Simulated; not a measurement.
# Nb3Te8Mo: further runs on a relaxed guess, part 2 of 3

Aim: for this structure of Nb3Te8Mo, see whether it has a gap, which orbitals make up the states near it and how charge is shared, tighten the relaxation and test it by its phonons.

DFT PBE, scalar-relativistic, plane waves, PAW. The steps go on from the part before.

## 4. Tight relaxation for the response runs, on the response runs' mesh and smearing

Contents of input.yaml:

```yaml
crystal:
  lattice:
    - [3.645972604, 0.0, 0.0]
    - [-1.822986302, 3.1575048966, 0.0]
    - [0.0, 0.0, 29.9266757]
  atoms:
    - { symbol: Nb, position: [0.0, 0.0, 0.748035] }
    - { symbol: Nb, position: [0.0, 0.0, 0.251965] }
    - { symbol: Nb, position: [0.0, 0.0, 0.5] }
    - { symbol: Te, position: [0.6666666667, 0.3333333333, 0.940067] }
    - { symbol: Te, position: [0.6666666667, 0.3333333333, 0.189672] }
    - { symbol: Te, position: [0.6666666667, 0.3333333333, 0.437869] }
    - { symbol: Te, position: [0.6666666667, 0.3333333333, 0.686033] }
    - { symbol: Te, position: [0.3333333333, 0.6666666667, 0.810328] }
    - { symbol: Te, position: [0.3333333333, 0.6666666667, 0.059933] }
    - { symbol: Te, position: [0.3333333333, 0.6666666667, 0.313967] }
    - { symbol: Te, position: [0.3333333333, 0.6666666667, 0.562131] }
    - { symbol: Mo, position: [0.0, 0.0, 0.0] }
basis:
  ecutwfc: 420
kpoints:
  mp_grid: { grid: [12, 12, 2] }
hamiltonian:
  xc: pbe
scf:
  occupations: { method: fermi_dirac, width: 0.15 }
output:
  forces: true
  stress: true
  eigenvalues: true
relax:
  adjacent_minimum: "off"
  f_tol: 0.001
  max_steps: 60
  cell: { stress_tol: 0.01 }
```

On the command line:

```console
$ dft run input.yaml --threads 4 --pin off --max-ram 8192MiB --backend cpu --events-out ev --progress --plain --runs-dir out
```

Output:

```text
Warning: RAYON_NUM_THREADS=4 ignored (pool sized by the plan → 4); use --threads N
band count auto-derived: 112 (N_el = 181.0; filled up to band 91; 109 by the electrons, moments and atoms)
Engine: dft, aarch64-unknown-linux-gnu
Pseudopotentials: kind: paw
Pseudopotential: Nb, paw, valence charge 13, recommended cutoff 420 eV (normal), Nb.paw
Pseudopotential: Te, paw, valence charge 16, recommended cutoff 420 eV (normal), Te.paw
Pseudopotential: Mo, paw, valence charge 14, recommended cutoff 420 eV (normal), Mo.paw
Functional definition: PBE
  parameter kappa = 0.804
  parameter beta = 0.06672455060314922
  exchange = pbe_x(kappa = kappa, mu = beta*pi^2/3)
  correlation = pbe_c(beta = beta)
Crystal: 12 atoms, lattice volume = 344.521 Å³
Basis set: ecut = 420 eV, 6641 PW (Γ), exchange–correlation on 50×50×432 points (8 copies of the dense FFT grid, shifted against one another)
Bands: 112, of which v1, the nominal top of the filled ones, is band 91 counted from 1 (90 counted from 0)
Symmetry: 12 space group operations
Space group: P-3m1 (ITA 164), of the structure as read, at distance tolerance 7.0e-5 Å
k-points: 38 of 288
Non-local potential: Nb, projectors of the file, l = 0: 3, l = 1: 2, l = 2: 2, l = 3: 1
Non-local potential: Te, projectors of the file, l = 0: 2, l = 1: 2, l = 2: 2, l = 3: 2
Non-local potential: Mo, projectors of the file, l = 0: 3, l = 1: 2, l = 2: 2, l = 3: 1
PAW form: soft (Blöchl's): semilocal exchange-correlation on the pseudo side does not see the compensation charge
PAW one-centre angular grid: Nb, 590 points (default); XC on 64 Gauss nodes
PAW one-centre angular grid: Te, 590 points (default); XC on 64 Gauss nodes
PAW one-centre angular grid: Mo, 590 points (default); XC on 64 Gauss nodes
Initial density: superposition of atomic densities (neutral atoms: chi_scale 0, normalization atom), corrected by the library's trained network
Initial wavefunctions: pseudopotential atomic-orbital guess
Functional: x = pbe(κ = 0.804, μ = 0.2195149727645171), c = pbe(β = 0.06672455060314922)
SCF iter   1: F=—  HF=-74456.867231 eV  |F-HF|=—  |Δ(HF+E_count)|=         —  Δρ=3.36e-3  dr2=1.43e-1  ethr=1.77e-3  ⟨swp⟩=7.1  Hψ=16085  notcnv=0
preconditioner: auto → LDOS  [metal: Δε(μ)=0.023 eV  Ē_g=7.250 eV  σ=0.150 eV  W_gap=0.04  n_scr=100 (ndim 8)  ℏωp=16.6 eV  f_vac=0.070  D(μ)=7.73/eV (n_scr^D=36)  β→1.0]
SCF iter   2: F=—  HF=-74456.864717 eV  |F-HF|=—  |Δ(HF+E_count)|=   2.51e-3  Δρ=1.17e-3  dr2=9.14e-3  ethr=7.88e-5  ⟨swp⟩=2.1  Hψ=5690  notcnv=0
SCF iter   3: F=—  HF=-74456.864119 eV  |F-HF|=—  |Δ(HF+E_count)|=   5.98e-4  Δρ=4.92e-4  dr2=3.32e-3  ethr=5.05e-6  ⟨swp⟩=2.0  Hψ=7388  notcnv=0
SCF iter   4: F=—  HF=-74456.863900 eV  |F-HF|=—  |Δ(HF+E_count)|=   2.19e-4  Δρ=1.69e-4  dr2=2.64e-4  ethr=1.83e-6  ⟨swp⟩=1.8  Hψ=4311  notcnv=0
SCF iter   5: F=—  HF=-74456.863871 eV  |F-HF|=—  |Δ(HF+E_count)|=   2.92e-5  Δρ=3.73e-5  dr2=1.18e-5  ethr=1.46e-7  ⟨swp⟩=2.0  Hψ=4659  notcnv=0
SCF iter   6: F=—  HF=-74456.864064 eV  |F-HF|=—  |Δ(HF+E_count)|=   1.93e-4  Δρ=9.89e-6  dr2=4.53e-7  ethr=6.55e-9  ⟨swp⟩=2.0  Hψ=7655  notcnv=0
SCF iter   7: F=-74456.864064 eV  HF=-74456.864064 eV  |F-HF|=2.32e-8  |Δ(HF+E_count)|=   1.45e-8  Δρ=2.85e-6  dr2=4.02e-8  ethr=5.52e-11  ⟨swp⟩=7.9  Hψ=17658  notcnv=0
SCF 1 converged in 7 iterations: F = -74456.864064 eV  dr2 = 4.02e-8
relax step   1: F+E_penalty+E_count = -74456.86406352 eV  Δ(F+E_penalty+E_count) = +0.000e0 eV  max|allowed force component| = 6.313e-2 eV/Å  Δτ_max = 0.0000 Å  P = +0.108 GPa  Ω = 344.521 Å³  (7 SCF iters, dr2 threshold 1.00e-7 eV, accepted)
[... from here on, the SCF cycles and remarks between the steps are left out ...]
relax step   2: F+E_penalty+E_count = -74456.86138880 eV  Δ(F+E_penalty+E_count) = +2.675e-3 eV  max|allowed force component| = 1.187e-1 eV/Å  Δτ_max = 0.0331 Å  P = -0.193 GPa  Ω = 342.260 Å³  energy of the carried Pulay correction = +3.602e-4 eV  (6 SCF iters, dr2 threshold 2.49e-7 eV, rejected (line search))
relax step   3: F+E_penalty+E_count = -74456.86547250 eV  Δ(F+E_penalty+E_count) = -1.409e-3 eV  max|allowed force component| = 4.561e-3 eV/Å  Δτ_max = 0.0160 Å  P = -0.000 GPa  Ω = 344.159 Å³  energy of the carried Pulay correction = +5.755e-5 eV  (10 SCF iters, accepted)
relax step   4: F+E_penalty+E_count = -74456.86551936 eV  Δ(F+E_penalty+E_count) = -4.686e-5 eV  max|allowed force component| = 2.996e-3 eV/Å  Δτ_max = 0.0079 Å  P = -0.003 GPa  Ω = 344.718 Å³  energy of the carried Pulay correction = -3.119e-5 eV  (7 SCF iters, dr2 threshold 1.30e-9 eV, accepted)
relax step   5: F+E_penalty+E_count = -74456.86554088 eV  Δ(F+E_penalty+E_count) = -2.152e-5 eV  max|allowed force component| = 2.840e-3 eV/Å  Δτ_max = 0.0130 Å  P = -0.000 GPa  Ω = 345.300 Å³  energy of the carried Pulay correction = -1.235e-4 eV  (8 SCF iters, dr2 threshold 5.61e-10 eV, accepted)
relax step   6: F+E_penalty+E_count = -74456.86550674 eV  Δ(F+E_penalty+E_count) = +3.413e-5 eV  max|allowed force component| = 2.378e-3 eV/Å  Δτ_max = 0.0108 Å  P = -0.002 GPa  Ω = 345.728 Å³  energy of the carried Pulay correction = -1.913e-4 eV  (7 SCF iters, dr2 threshold 5.04e-10 eV, accepted)
relax step   7: F+E_penalty+E_count = -74456.86551301 eV  Δ(F+E_penalty+E_count) = -6.270e-6 eV  max|allowed force component| = 1.416e-3 eV/Å  Δτ_max = 0.0054 Å  P = -0.001 GPa  Ω = 345.746 Å³  energy of the carried Pulay correction = -1.941e-4 eV  (7 SCF iters, dr2 threshold 3.53e-10 eV, accepted)
relax step   8: F+E_penalty+E_count = -74456.86553657 eV  Δ(F+E_penalty+E_count) = -2.356e-5 eV  max|allowed force component| = 4.060e-4 eV/Å  Δτ_max = 0.0059 Å  P = +0.000 GPa  Ω = 345.629 Å³  energy of the carried Pulay correction = -1.756e-4 eV  (8 SCF iters, dr2 threshold 1.25e-10 eV, accepted)
relax step   9: F+E_penalty+E_count = -74456.86572480 eV  Δ(F+E_penalty+E_count) = -1.882e-4 eV  max|allowed force component| = 4.041e-4 eV/Å  Δτ_max = 0.0000 Å  P = +0.000 GPa  Ω = 345.629 Å³  stress off target by 3.18e-4 GPa  SCF on the basis re-selected at this cell (its energy is not comparable with the rows above)  (6 SCF iters)
basis re-selected at this cell: Δ(F+E_penalty+E_count) = -1.882e-4 eV, ΔP = -0.000 GPa vs the last step (what re-selecting the basis moved, of the pressure what is left beyond the Pulay correction that the steps carried, after the strain that the cell walked since its last selection, with what the two solves' SCF thresholds leave and, on support functions, any second-order correction that the steps lacked; it is no measure of the basis error at this ecutwfc). This SCF's stress stands 3.18e-4 GPa from its target on what of the cell is left free (relax.cell.stress_tol is 1.00e-2 GPa) and its largest allowed force component is 4.04e-4 eV/Å (relax.f_tol is 1.00e-3 eV/Å): within both
SCF converged after 6 iterations
Free energy (F): -74456.865725 eV
Harris-Foulkes:  -74456.865725 eV  (|F-HF|=0.00e0)
Internal energy: -74456.301150 eV  (E = F + TS)
E sigma→0 (E₀):  -74456.583438 eV
Entropy (-TS):   -0.564575 eV (-47.048 meV/atom)
Fermi energy:    10.563157 eV
--- Per-component energies (eV) ---
  E_band       = -2587.871577
  E_kinetic    = 3063.243896
  E_local      = -16344.399102  (includes V_loc(G=0)·N_el)
  E_nonlocal   = -1976.821944
  E_hartree    = 8938.441442
  E_xc         = -1701.807362
  E_vxc        = -1697.662299  (∫ρ·V_xc dr)
  E_paw        = -49722.641474  (= ΣΔE_a)
  E_vpaw       = -3509.113444  (= ΣTr[D̂ρ^β])
  E_aug_tail   = -0.001563  (compensation charges beyond the density's cutoff)
  E_ewald      = -16712.315044
  E_smearing   = -0.564575  (= −TS)
  E_closure    = -0.000000  (closes the sum)
  Σ components = -74456.865725   (vs F -74456.865725, Δ=0.00e0)
--- Forces (eV/Å), atoms counted from 1 ---
  atom   1  Nb    -0.00000000    -0.00000000     0.00006890
  atom   2  Nb     0.00000000     0.00000000    -0.00006890
  atom   3  Nb     0.00000000     0.00000000     0.00000000
  atom   4  Te     0.00000000    -0.00000000    -0.00040413
  atom   5  Te    -0.00000000    -0.00000000     0.00005199
  atom   6  Te    -0.00000000    -0.00000000    -0.00024033
  atom   7  Te    -0.00000000    -0.00000000    -0.00001237
  atom   8  Te     0.00000000     0.00000000    -0.00005199
  atom   9  Te     0.00000000     0.00000000     0.00040413
  atom  10  Te     0.00000000     0.00000000     0.00001237
  atom  11  Te     0.00000000     0.00000000     0.00024033
  atom  12  Mo     0.00000000     0.00000000     0.00000000
  max |Σ_I F_I| component: 2.31e-18 eV/Å
--- Stress (GPa, compression-positive) ---
        0.000161      -0.000000      -0.000000
       -0.000000       0.000161       0.000000
        0.000000       0.000000      -0.000318
  P = ⅓ Tr σ = 0.0000 GPa (0.000 kbar)
--- Band table (eV; the first three rows and the last of 38) ---
  k-point 0: bands = ["-50.7894", "-44.7666", "-44.7625", "-44.7625", "-26.5417", "-26.5417", "-26.5322", "-26.5322", "-26.4720", "-26.4720", "-26.4660", "-26.4660", "-26.4408", "-26.4398", "-26.1939", "-26.1939", "-26.1918", "-26.1918", "-26.1914", "-26.1914", "-26.1914", "-26.1914", "-26.1893", "-26.1893", "-26.1893", "-26.1893", "-26.1455", "-26.1455", "-26.1447", "-26.1447", "-26.1431", "-26.1431", "-26.1431", "-26.1431", "-26.1415", "-26.1415", "-26.1415", "-26.1415", "-26.1259", "-26.1250", "-26.1235", "-26.1235", "-26.1214", "-26.1214", "-24.8493", "-24.8493", "-24.8374", "-20.8103", "-20.8054", "-20.8054", "-20.8021", "-20.8021", "-20.7985", "-20.7985", "-20.7985", "-20.7985", "-2.2743", "-1.9959", "-1.9505", "-1.8827", "-1.4467", "-1.2436", "-1.1704", "-1.0870", "5.1258", "5.4132", "5.5289", "5.9356", "7.6047", "7.9302", "7.9302", "8.3573", "8.3587", "8.6378", "8.6378", "8.6442", "8.6442", "8.6471", "8.6471", "9.3060", "9.6980", "9.7720", "9.7720", "10.2258", "10.4781", "10.6647", "10.6887", "10.6887", "10.6927", "10.6927", "10.6929", "10.6929", "11.5010", "11.5010", "11.7158", "11.7158", "11.7445", "11.7445", "11.7752", "11.7752", "13.8659", "13.8659", "14.2478", "14.2478", "14.2999", "14.2999", "14.3562", "14.3562", "15.4897", "15.9450", "15.9911", "16.1594"]
[... 3 lines left out ...]
--- Relaxed structure (8 steps of the walk, 7 accepted, 1 SCFs on fresh bases) ---
  F+E_penalty+E_count = -74456.86572480 eV   max|allowed force component| = 4.041e-4 eV/Å   (the final SCF, on the basis selected at the relaxed cell)
  cell:  # Å, volume = 345.6294 Å³
    - [3.639542396203431, 0.0, 1.349584283468862e-18]
    - [-1.8197711981017155, 3.1519361732626594, -6.747921417344403e-19]
    - [1.1077584932114459e-17, 3.7134567189935423e-32, 30.129122807130862]
  atoms:
    - { symbol: Nb, position: [9.62803237385546e-19, -2.294736802442586e-34, 0.7496197964683947] }
    - { symbol: Nb, position: [-9.628032373855452e-19, -7.190245910745379e-35, 0.25038020353160567] }
    - { symbol: Nb, position: [1.925929944387236e-34, -2.345566228615771e-34, 0.5000000000000001] }
    - { symbol: Te, position: [0.6666666666666669, 0.3333333333333334, 0.9402978592191283] }
    - { symbol: Te, position: [0.6666666666666669, 0.3333333333333334, 0.1883235210835902] }
    - { symbol: Te, position: [0.6666666666666669, 0.3333333333333334, 0.4380078077212599] }
    - { symbol: Te, position: [0.6666666666666669, 0.3333333333333334, 0.6876740117890779] }
    - { symbol: Te, position: [0.3333333333333334, 0.6666666666666669, 0.8116764789164099] }
    - { symbol: Te, position: [0.3333333333333334, 0.6666666666666669, 0.05970214078087164] }
    - { symbol: Te, position: [0.3333333333333334, 0.6666666666666669, 0.312325988210922] }
    - { symbol: Te, position: [0.3333333333333334, 0.6666666666666669, 0.5619921922787402] }
    - { symbol: Mo, position: [-1.1588460139760184e-34, -1.7610278276243857e-34, 1.5774545113822874e-20] }
```

Run time: 4.8 min. Hardware: 4 threads of Arm Neoverse V1, shared host; peak memory 1.8 GiB.

Relaxation path:

| step | E - E(step 1) (eV/cell) | largest force component (eV/Å) | pressure (GPa) | volume (Å³) |
| --- | --- | --- | --- | --- |
| 1 | 0.0000 | 0.0631 | 0.11 | 344.52 |
| 2 | 0.0027 | 0.1187 | -0.19 | 342.26 |
| 3 | -0.0014 | 0.0046 | 0.00 | 344.16 |
| 4 | -0.0015 | 0.0030 | 0.00 | 344.72 |
| 5 | -0.0015 | 0.0028 | 0.00 | 345.30 |
| 6 | -0.0014 | 0.0024 | 0.00 | 345.73 |
| 7 | -0.0014 | 0.0014 | 0.00 | 345.75 |
| 8 | -0.0015 | 0.0004 | 0.00 | 345.63 |
| 9 | -0.0017 | 0.0004 | 0.00 | 345.63 |

Step 1 is the start. Step 9 repeats the geometry before it on a plane-wave basis chosen anew for that cell, so its energy need not be comparable with the rows above. Step 2 was tried and not accepted.

|  | before | after | change |
| --- | --- | --- | --- |
| a (Å) | 3.646 | 3.640 | -0.2 % |
| b (Å) | 3.646 | 3.640 | -0.2 % |
| c (Å) | 29.927 | 30.129 | +0.7 % |
| volume (Å³/atom) | 28.71 | 28.80 | +0.3 % |
| shortest distance (Å) | 2.766 | 2.766 | 0.0 % |
| space group (0.01 Å) | P-3m1 | P-3m1 | same |

Forces and stress were held to the start's 12 operations: a distortion of lower symmetry was not tested.

## 5. Changed: hubbard.sites [{species: Nb, l: d, u_eff: 5.0}], hubbard.double_counting amf, occupations.method tetrahedron_uncorrected, width left out

Contents of input.yaml:

```yaml
crystal:
  lattice:
    - [3.6395423962, 0.0, 0.0]
    - [-1.8197711981, 3.1519361733, 0.0]
    - [0.0, 0.0, 30.1291228071]
  atoms:
    - { symbol: Nb, position: [0.0, 0.0, 0.7496197965] }
    - { symbol: Nb, position: [0.0, 0.0, 0.2503802035] }
    - { symbol: Nb, position: [0.0, 0.0, 0.5] }
    - { symbol: Te, position: [0.6666666667, 0.3333333333, 0.9402978592] }
    - { symbol: Te, position: [0.6666666667, 0.3333333333, 0.1883235211] }
    - { symbol: Te, position: [0.6666666667, 0.3333333333, 0.4380078077] }
    - { symbol: Te, position: [0.6666666667, 0.3333333333, 0.6876740118] }
    - { symbol: Te, position: [0.3333333333, 0.6666666667, 0.8116764789] }
    - { symbol: Te, position: [0.3333333333, 0.6666666667, 0.0597021408] }
    - { symbol: Te, position: [0.3333333333, 0.6666666667, 0.3123259882] }
    - { symbol: Te, position: [0.3333333333, 0.6666666667, 0.5619921923] }
    - { symbol: Mo, position: [0.0, 0.0, 0.0] }
basis:
  ecutwfc: 420
kpoints:
  mp_grid: { grid: [12, 12, 2] }
hamiltonian:
  xc: pbe
  hubbard: { sites: [{ species: Nb, l: d, u_eff: 5.0 }], double_counting: amf }
scf:
  occupations: { method: tetrahedron_uncorrected }
output:
  forces: true
  eigenvalues: true
  stress: true
```

On the command line:

```console
$ dft run input.yaml --threads 4 --pin off --max-ram 8192MiB --backend cpu --events-out ev --progress --plain --runs-dir out
```

Output, cut to the lines that bear on the results:

```text
Warning: RAYON_NUM_THREADS=4 ignored (pool sized by the plan → 4); use --threads N
Nb: projections on atomic orbitals take those of the free atom [Ar 3d10] 4s2 4p6 4d4 5s1, of charge +0.00 (hamiltonian.pseudopotentials.projection_atoms); the dataset's partial waves leave at most 4.9e-6 of an orbital's norm unspanned inside its sphere
[...]
  atom   5  Te     0.00000000    -0.00000000     0.12062775
  atom   6  Te    -0.00000000    -0.00000000     0.11894858
  atom   7  Te    -0.00000000    -0.00000000     0.15125214
  atom   8  Te     0.00000000     0.00000000    -0.12062775
[...]
--- Stress (GPa, compression-positive) ---
        0.495440       0.000000       0.000000
        0.000000       0.495440       0.000000
       -0.000000       0.000000      -0.716166
  P = ⅓ Tr σ = 0.0916 GPa (0.916 kbar)
--- Band table (eV; the first three rows and the last of 38) ---
[...]
Occupation matrices written to <dir>
```

It took 49 s on 4 threads of Arm Neoverse V1, shared host; peak memory 2.3 GiB.

```tsv
run	ending	energy change	pressure (GPa)	gap (eV)	force (eV/Å)	cycles	time
step 4	converged	0	0.0	0.00	0.00	66	4.8 min
variant	converged	-6.6 meV/atom (σ→0) (Hubbard term changed: no physical gain or loss)	0.1	0.00	0.15	20	49 s
```

Changing the Hubbard U, double counting of the Hubbard term and smearing moves the energy by -6.6 meV/atom (σ→0 values), and the largest force goes from 0.00 to 0.15 eV/Å. The U term adds an energy of its own, so the shift says nothing about which run is better.

[end of part 2 of 3]
